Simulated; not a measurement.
# AlNi: the cost of one run

Computed with the Python package of the program. The levels of theory stand in the script.

### Step 1. The system

Symmetry: Pm-3m, No. 221, cubic system. Conventional cell: a = 2.881 Å, b = 2.881 Å, c = 2.881 Å, α = 90.00°, β = 90.00°, γ = 90.00°. Around Al (site symmetry m-3m) lie 8 Ni at 2.50 Å. Ni (site symmetry m-3m) is surrounded by 8 Al at 2.50 Å.

Input file POSCAR:

```text
AlNi
1.0
   2.88100000    0.00000000    0.00000000
   0.00000000    2.88100000    0.00000000
   0.00000000    0.00000000    2.88100000
Al Ni
1 1
Direct
   0.00000000    0.00000000    0.00000000
   0.50000000    0.50000000    0.50000000
```

### Step 2. Script

paw_lapw_alni.py reads:

```python
import dft as az
from ase.io import read
import numpy as np


def count_gap(report):
    # lowest empty less highest filled band, counting bands; zero where they overlap
    return max(report.get("gap_by_band_count_ev") or 0.0, 0.0)

atoms = read("POSCAR", format="vasp")
xtal = az.Crystal.from_ase(atoms).moments(Ni=1.0)

setup = (
    xtal.calculation()
    .scf(tolerance=1e-09, max_iterations=200)
    .occupations("fermi_dirac", width=0.2)
    .spin("collinear")
    .functional("pbe")
    .kpoints(5)
    .stress()
    .forces()
    .band_table()
)
variants = {
    "PAW": setup.pseudopotentials("paw"),
    "LAPW": setup.pseudopotentials("all_electron", lapw=True),
}
rows = []
for label, variant in variants.items():
    data = variant.run(threads=1, pin="off").report
    levels = np.array(data["eigenvalues_ev"][0]) - data["fermi_energy_ev"]
    print(label, "levels at the first k-point near E_F:", np.round(levels[np.abs(levels) < 5], 3))
    rows.append((label, data["n_electrons"], np.trace(data["stress_gpa"]) / 3, count_gap(data), data["magnetization_mub"]))
for row in rows:
    print("; ".join(f"{name} = {round(v, 4) if isinstance(v, float) else v}" for name, v in zip(["treatment", "electrons in bands", "P GPa", "gap by band count eV", "moment muB"], row)))
```

### Step 3. The run

The run is started by

```sh
python paw_lapw_alni.py
```

**Question.** How long does this script take on 1 thread of Arm Neoverse V1, shared host, and how much memory does it need?

About 12 s, with a peak of 0.51 GiB.
